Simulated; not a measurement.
# CH7B2NOSi: geometry optimisation

Aim: relax CH7B2NOSi at this level.

Program: an electronic-structure code. Level of theory: RKS B3LYP-D4/def2-SVP. These are calculated values, not measurements.

### Step 1. Where the work starts

SMILES `O[SiH2]N1BCB1`, 13 atoms, charge 0, spin multiplicity 1.

Atoms are counted from 1 here; the program's logs count them from 0.

Bond lengths: O1–Si2 1.674 Å, O1–H7 0.973 Å, Si2–N3 1.769 Å, Si2–H8 1.495 Å, Si2–H9 1.505 Å, N3–B4 1.453 Å, N3–B6 1.452 Å, B4–C5 1.586 Å, B4–H10 1.217 Å, C5–B6 1.587 Å, C5–H11 1.103 Å, C5–H12 1.110 Å, B6–H13 1.217 Å. Angles: Si2–O1–H7 115.7°, O1–Si2–N3 110.2°, O1–Si2–H8 105.2°, O1–Si2–H9 113.7°, N3–Si2–H8 109.8°, N3–Si2–H9 106.7°, H8–Si2–H9 111.3°, Si2–N3–B4 137.2°, Si2–N3–B6 136.1°, B4–N3–B6 81.9°, N3–B4–C5 97.9°, N3–B4–H10 125.6°, C5–B4–H10 134.9°, B4–C5–B6 73.7°, B4–C5–H11 125.0°, B4–C5–H12 108.4°, B6–C5–H11 125.1°, B6–C5–H12 108.2° and more.

As a file:

| atom | x (Å) | y (Å) | z (Å) |
| --- | --- | --- | --- |
| O1 | -2.1495 | 0.1569 | 1.7721 |
| Si2 | -0.6470 | -0.5765 | 1.6854 |
| N3 | 0.0808 | -0.2919 | 0.0989 |
| B4 | 1.3926 | 0.0439 | -0.4278 |
| C5 | 1.0041 | 0.0924 | -1.9650 |
| B6 | -0.3470 | 0.2961 | -1.1579 |
| H7 | -2.1621 | 1.1139 | 1.5967 |
| H8 | -0.9131 | -2.0370 | 1.8654 |
| H9 | 0.3328 | -0.0700 | 2.7087 |
| H10 | 2.3468 | 0.4162 | 0.2299 |
| H11 | 1.4177 | 0.8041 | -2.6999 |
| H12 | 1.0165 | -0.9439 | -2.3627 |
| H13 | -1.3521 | 0.9611 | -1.3291 |

### Step 2. Relaxation

input.yaml

```yaml
crystal:
  periodic: [false, false, false]
  atoms:
    - { symbol: O, position_ang: [-2.149543, 0.156907, 1.772086] }
    - { symbol: Si, position_ang: [-0.647003, -0.576542, 1.6854] }
    - { symbol: "N", position_ang: [0.08078, -0.291903, 0.098914] }
    - { symbol: B, position_ang: [1.392631, 0.043914, -0.427764] }
    - { symbol: C, position_ang: [1.004109, 0.092383, -1.965032] }
    - { symbol: B, position_ang: [-0.346978, 0.296084, -1.157899] }
    - { symbol: H, position_ang: [-2.162069, 1.113926, 1.596677] }
    - { symbol: H, position_ang: [-0.913147, -2.036986, 1.865423] }
    - { symbol: H, position_ang: [0.332837, -0.069987, 2.708724] }
    - { symbol: H, position_ang: [2.346845, 0.416242, 0.229948] }
    - { symbol: H, position_ang: [1.417704, 0.804055, -2.699858] }
    - { symbol: H, position_ang: [1.016484, -0.943904, -2.362708] }
    - { symbol: H, position_ang: [-1.35215, 0.961109, -1.32911] }
basis:
  gaussian: { orbitals: def2-SVP }
hamiltonian:
  xc: { name: B3LYP }
  dispersion: d4
output:
  forces: true
relax:
  f_tol: 0.003
  max_steps: 120
```

Launch:

```console
dft run input.yaml --threads 1 --pin off --max-ram 2560MiB --backend cpu --events-out ev --progress --plain --runs-dir out
```

Output:

```text
Warning: RAYON_NUM_THREADS=1 ignored (pool sized by the plan → 1); use --threads N
The last accepted step is kept in <dir> (removed where the run ends without a failure and the disk answers)
Engine: dft, aarch64-unknown-linux-gnu
Functional definition: B3LYP
  parameter a0 = 0.2
  parameter ax = 0.72
  parameter ac = 0.81
  exchange = (1 - a0 - ax)*slater_x + ax*b88_x + a0*exact_x
  correlation = (1 - ac)*vwn_rpa_c + ac*lyp_c
1353 factors; integrals over basis functions are off by at most 3.4e-4 eV
mean field evaluation 1: about -13902.5336 eV, gradient 7.7e1 eV
mean field evaluation 2: about -13885.3809 eV, gradient 1.2e2 eV
mean field evaluation 4: about -13914.6534 eV, gradient 6.9e0 eV
mean field evaluation 8: about -13914.8057 eV, gradient 2.0e-1 eV
mean field evaluation 16: about -13914.8059 eV, gradient 2.1e-5 eV
mean field -13914.80585816 eV, -511.3596834930 hartree, gradient 2.1e-5 eV, S^2 0.000000; 0 other end points of the search recorded, 0 dependent functions left out
the calculation of the forces begins
reference -13914.80614215 eV, -511.3596939298 hartree; 26, 26 occupied and 97, 97 virtual orbitals, 1353 factors
relax step   1: F+E_penalty+E_count = -13915.27727649 eV  Δ(F+E_penalty+E_count) = +0.000e0 eV  max|allowed force component| = 3.966e-1 eV/Å  Δτ_max = 0.0000 Å  (28 SCF iters, accepted)
these checks for a lower state are left out or cut short: starts, cluster_reference, orbital_swaps, neighbouring_geometries, increment
1353 factors; integrals over basis functions are off by at most 3.4e-4 eV
mean field -13914.82350257 eV, -511.3603319134 hartree, gradient 1.2e-5 eV, S^2 0.000000; 0 other end points of the search recorded, 0 dependent functions left out
the calculation of the forces begins
reference -13914.82378560 eV, -511.3603423145 hartree; 26, 26 occupied and 97, 97 virtual orbitals, 1353 factors
relax step   2: F+E_penalty+E_count = -13915.29605907 eV  Δ(F+E_penalty+E_count) = -1.878e-2 eV  max|allowed force component| = 2.412e-1 eV/Å  Δτ_max = 0.0327 Å  (31 SCF iters, accepted)
these checks for a lower state are left out or cut short: starts, cluster_reference, orbital_swaps, neighbouring_geometries, increment
1353 factors; integrals over basis functions are off by at most 3.4e-4 eV
mean field -13914.82603631 eV, -511.3604250264 hartree, gradient 1.2e-5 eV, S^2 0.000000; 0 other end points of the search recorded, 0 dependent functions left out
the calculation of the forces begins
reference -13914.82631861 eV, -511.3604354009 hartree; 26, 26 occupied and 97, 97 virtual orbitals, 1353 factors
relax step   3: F+E_penalty+E_count = -13915.29959375 eV  Δ(F+E_penalty+E_count) = -3.535e-3 eV  max|allowed force component| = 8.812e-2 eV/Å  Δτ_max = 0.0264 Å  (32 SCF iters, accepted)
these checks for a lower state are left out or cut short: starts, cluster_reference, orbital_swaps, neighbouring_geometries, increment
1353 factors; integrals over basis functions are off by at most 3.4e-4 eV
mean field evaluation 32: about -13914.7844 eV, gradient 7.7e-1 eV
mean field -13914.82748970 eV, -511.3604784376 hartree, gradient 1.2e-5 eV, S^2 0.000000; 0 other end points of the search recorded, 0 dependent functions left out
the calculation of the forces begins
reference -13914.82777224 eV, -511.3604888209 hartree; 26, 26 occupied and 97, 97 virtual orbitals, 1353 factors
relax step   4: F+E_penalty+E_count = -13915.30089460 eV  Δ(F+E_penalty+E_count) = -1.301e-3 eV  max|allowed force component| = 4.442e-2 eV/Å  Δτ_max = 0.0120 Å  (32 SCF iters, accepted)
these checks for a lower state are left out or cut short: starts, cluster_reference, orbital_swaps, neighbouring_geometries, increment
1353 factors; integrals over basis functions are off by at most 3.4e-4 eV
mean field -13914.82803274 eV, -511.3604983941 hartree, gradient 8.3e-6 eV, S^2 0.000000; 0 other end points of the search recorded, 0 dependent functions left out
the calculation of the forces begins
reference -13914.82831542 eV, -511.3605087824 hartree; 26, 26 occupied and 97, 97 virtual orbitals, 1353 factors
relax step   5: F+E_penalty+E_count = -13915.30127267 eV  Δ(F+E_penalty+E_count) = -3.781e-4 eV  max|allowed force component| = 3.069e-2 eV/Å  Δτ_max = 0.0072 Å  (25 SCF iters, accepted)
these checks for a lower state are left out or cut short: starts, cluster_reference, orbital_swaps, neighbouring_geometries, increment
1353 factors; integrals over basis functions are off by at most 3.4e-4 eV
mean field -13914.82847201 eV, -511.3605145370 hartree, gradient 1.4e-5 eV, S^2 0.000000; 0 other end points of the search recorded, 0 dependent functions left out
the calculation of the forces begins
reference -13914.82875480 eV, -511.3605249291 hartree; 26, 26 occupied and 97, 97 virtual orbitals, 1353 factors
relax step   6: F+E_penalty+E_count = -13915.30151732 eV  Δ(F+E_penalty+E_count) = -2.447e-4 eV  max|allowed force component| = 1.941e-2 eV/Å  Δτ_max = 0.0114 Å  (25 SCF iters, accepted)
these checks for a lower state are left out or cut short: starts, cluster_reference, orbital_swaps, neighbouring_geometries, increment
1353 factors; integrals over basis functions are off by at most 3.4e-4 eV
mean field -13914.82856917 eV, -511.3605181075 hartree, gradient 1.1e-5 eV, S^2 0.000000; 0 other end points of the search recorded, 0 dependent functions left out
the calculation of the forces begins
reference -13914.82885196 eV, -511.3605284997 hartree; 26, 26 occupied and 97, 97 virtual orbitals, 1353 factors
relax step   7: F+E_penalty+E_count = -13915.30156123 eV  Δ(F+E_penalty+E_count) = -4.390e-5 eV  max|allowed force component| = 7.828e-3 eV/Å  Δτ_max = 0.0041 Å  (23 SCF iters, accepted)
these checks for a lower state are left out or cut short: starts, cluster_reference, orbital_swaps, neighbouring_geometries, increment
1353 factors; integrals over basis functions are off by at most 3.4e-4 eV
mean field -13914.82858634 eV, -511.3605187386 hartree, gradient 2.6e-5 eV, S^2 0.000000; 0 other end points of the search recorded, 0 dependent functions left out
the calculation of the forces begins
reference -13914.82886913 eV, -511.3605291307 hartree; 26, 26 occupied and 97, 97 virtual orbitals, 1353 factors
relax step   8: F+E_penalty+E_count = -13915.30158592 eV  Δ(F+E_penalty+E_count) = -2.470e-5 eV  max|allowed force component| = 4.035e-3 eV/Å  Δτ_max = 0.0050 Å  (24 SCF iters, accepted)
these checks for a lower state are left out or cut short: starts, cluster_reference, orbital_swaps, neighbouring_geometries, increment
1353 factors; integrals over basis functions are off by at most 3.4e-4 eV
mean field evaluation 64: about -13914.8286 eV, gradient 8.9e-2 eV
mean field -13914.82859782 eV, -511.3605191603 hartree, gradient 6.2e-5 eV, S^2 0.000000; 0 other end points of the search recorded, 0 dependent functions left out
the calculation of the forces begins
reference -13914.82888061 eV, -511.3605295527 hartree; 26, 26 occupied and 97, 97 virtual orbitals, 1353 factors
relax step   9: F+E_penalty+E_count = -13915.30158982 eV  Δ(F+E_penalty+E_count) = -3.896e-6 eV  max|allowed force component| = 6.197e-3 eV/Å  Δτ_max = 0.0023 Å  (20 SCF iters, accepted)
these checks for a lower state are left out or cut short: starts, cluster_reference, orbital_swaps, neighbouring_geometries, increment
1353 factors; integrals over basis functions are off by at most 3.4e-4 eV
mean field -13914.82862678 eV, -511.3605202247 hartree, gradient 2.2e-5 eV, S^2 0.000000; 0 other end points of the search recorded, 0 dependent functions left out
the calculation of the forces begins
reference -13914.82890959 eV, -511.3605306177 hartree; 26, 26 occupied and 97, 97 virtual orbitals, 1353 factors
relax step  10: F+E_penalty+E_count = -13915.30159396 eV  Δ(F+E_penalty+E_count) = -4.145e-6 eV  max|allowed force component| = 5.794e-3 eV/Å  Δτ_max = 0.0033 Å  (23 SCF iters, accepted)
these checks for a lower state are left out or cut short: starts, cluster_reference, orbital_swaps, neighbouring_geometries, increment
1353 factors; integrals over basis functions are off by at most 3.4e-4 eV
mean field -13914.82865920 eV, -511.3605214161 hartree, gradient 1.8e-5 eV, S^2 0.000000; 0 other end points of the search recorded, 0 dependent functions left out
the calculation of the forces begins
reference -13914.82894207 eV, -511.3605318112 hartree; 26, 26 occupied and 97, 97 virtual orbitals, 1353 factors
relax step  11: F+E_penalty+E_count = -13915.30159813 eV  Δ(F+E_penalty+E_count) = -4.168e-6 eV  max|allowed force component| = 4.018e-3 eV/Å  Δτ_max = 0.0080 Å  (24 SCF iters, accepted)
these checks for a lower state are left out or cut short: starts, cluster_reference, orbital_swaps, neighbouring_geometries, increment
1353 factors; integrals over basis functions are off by at most 3.4e-4 eV
mean field -13914.82864887 eV, -511.3605210363 hartree, gradient 1.1e-5 eV, S^2 0.000000; 0 other end points of the search recorded, 0 dependent functions left out
the calculation of the forces begins
reference -13914.82893177 eV, -511.3605314328 hartree; 26, 26 occupied and 97, 97 virtual orbitals, 1353 factors
relax step  12: F+E_penalty+E_count = -13915.30160263 eV  Δ(F+E_penalty+E_count) = -4.496e-6 eV  max|allowed force component| = 3.565e-3 eV/Å  Δτ_max = 0.0038 Å  (24 SCF iters, accepted)
these checks for a lower state are left out or cut short: starts, cluster_reference, orbital_swaps, neighbouring_geometries, increment
1353 factors; integrals over basis functions are off by at most 3.4e-4 eV
mean field -13914.82860582 eV, -511.3605194542 hartree, gradient 8.7e-6 eV, S^2 0.000000; 0 other end points of the search recorded, 0 dependent functions left out
the calculation of the forces begins
reference -13914.82888874 eV, -511.3605298513 hartree; 26, 26 occupied and 97, 97 virtual orbitals, 1353 factors
relax step  13: F+E_penalty+E_count = -13915.30160417 eV  Δ(F+E_penalty+E_count) = -1.543e-6 eV  max|allowed force component| = 6.182e-3 eV/Å  Δτ_max = 0.0039 Å  (24 SCF iters, accepted)
these checks for a lower state are left out or cut short: starts, cluster_reference, orbital_swaps, neighbouring_geometries, increment
1353 factors; integrals over basis functions are off by at most 3.4e-4 eV
mean field -13914.82860347 eV, -511.3605193679 hartree, gradient 3.5e-5 eV, S^2 0.000000; 0 other end points of the search recorded, 0 dependent functions left out
the calculation of the forces begins
reference -13914.82888641 eV, -511.3605297656 hartree; 26, 26 occupied and 97, 97 virtual orbitals, 1353 factors
relax step  14: F+E_penalty+E_count = -13915.30160690 eV  Δ(F+E_penalty+E_count) = -2.730e-6 eV  max|allowed force component| = 2.018e-3 eV/Å  Δτ_max = 0.0010 Å  (20 SCF iters, accepted)
1353 factors; integrals over basis functions are off by at most 3.4e-4 eV
mean field evaluation 96: about -13914.8286 eV, gradient 3.5e-5 eV
mean field -13914.82860347 eV, -511.3605193679 hartree, gradient 3.5e-5 eV, S^2 0.000000; 1 other end points of the search recorded, 0 dependent functions left out
the calculation of the forces begins
reference -13914.82888641 eV, -511.3605297656 hartree; 26, 26 occupied and 97, 97 virtual orbitals, 1353 factors
Total energy: -13915.30188984 eV, -511.3779123211 hartree
Atom 0 at    -2.135522     0.156185     1.759485 Å, force     0.001311     0.000738    -0.000077 eV/Å
Atom 1 at    -0.637925    -0.557880     1.677927 Å, force    -0.002018    -0.000077    -0.000746 eV/Å
Atom 2 at     0.084833    -0.262152     0.103286 Å, force     0.001500    -0.000663     0.001945 eV/Å
Atom 3 at     1.401031     0.022605    -0.421726 Å, force    -0.000350    -0.000391    -0.001169 eV/Å
Atom 4 at     0.998604     0.100775    -1.952453 Å, force    -0.000440    -0.000027     0.000431 eV/Å
Atom 5 at    -0.356377     0.297454    -1.153017 Å, force     0.000154     0.000746    -0.000552 eV/Å
Atom 6 at    -2.194145     1.105551     1.600071 Å, force    -0.000151    -0.000832     0.000063 eV/Å
Atom 7 at    -0.878987    -2.008322     1.861679 Å, force     0.000092    -0.000086     0.000230 eV/Å
Atom 8 at     0.314236    -0.041505     2.701656 Å, force    -0.000130     0.000190    -0.000225 eV/Å
Atom 9 at     2.373412     0.324319     0.225915 Å, force    -0.000127     0.000244    -0.000044 eV/Å
Atom 10 at     1.410495     0.825511    -2.665503 Å, force    -0.000142    -0.000085    -0.000119 eV/Å
Atom 11 at     1.015052    -0.915064    -2.382568 Å, force     0.000197     0.000288     0.000199 eV/Å
Atom 12 at    -1.374206     0.917823    -1.339952 Å, force     0.000104    -0.000045     0.000065 eV/Å
Dipole moment:     0.035158     0.178377     0.053411 e Å
```

Run time: 2.1 min. Hardware: 1 thread of Arm Neoverse V1, shared host; peak memory 0.29 GiB.

The steps of the relaxation:

```
step  energy from step 1 (eV)  largest force component (eV/Å)
   1                   0.0000                          0.3966
   2                  -0.0188                          0.2412
   3                  -0.0223                          0.0881
   4                  -0.0236                          0.0444
   5                  -0.0240                          0.0307
   6                  -0.0242                          0.0194
   7                  -0.0243                          0.0078
   8                  -0.0243                          0.0040
   9                  -0.0243                          0.0062
  10                  -0.0243                          0.0058
  11                  -0.0243                          0.0040
  12                  -0.0243                          0.0036
  13                  -0.0243                          0.0062
  14                  -0.0243                          0.0020
```

Bonds that changed most:

```csv
bond,before (Å),after (Å),change (Å)
Si2–H9,1.505,1.490,-0.014
Si2–H8,1.495,1.482,-0.014
O1–Si2,1.674,1.661,-0.013
Si2–N3,1.769,1.758,-0.011
B6–H13,1.217,1.207,-0.011
B4–H10,1.217,1.207,-0.011
O1–H7,0.973,0.964,-0.009
N3–B6,1.452,1.444,-0.008
```

### Step 3. What came out

| quantity | value |
| --- | --- |
| energy gained | 0.0243 eV |
| root mean square move | 0.041 Å |
| dipole moment | 0.91 D |

In words: Bond lengths: O1–Si2 1.661 Å, O1–H7 0.964 Å, Si2–N3 1.758 Å, Si2–H8 1.482 Å, Si2–H9 1.490 Å, N3–B4 1.445 Å, N3–B6 1.444 Å, B4–C5 1.585 Å, B4–H10 1.207 Å, C5–B6 1.585 Å, C5–H11 1.097 Å, C5–H12 1.103 Å, B6–H13 1.207 Å. Angles: Si2–O1–H7 118.0°, O1–Si2–N3 110.0°, O1–Si2–H8 105.5°, O1–Si2–H9 113.2°, N3–Si2–H8 110.0°, N3–Si2–H9 107.1°, H8–Si2–H9 111.0°, Si2–N3–B4 137.1°, Si2–N3–B6 136.0°, B4–N3–B6 83.4°, N3–B4–C5 97.4°, N3–B4–H10 126.0°, C5–B4–H10 135.3°, B4–C5–B6 74.7°, B4–C5–H11 124.4°, B4–C5–H12 109.1°, B6–C5–H11 124.5°, B6–C5–H12 108.9° and more. No frequencies were computed here.
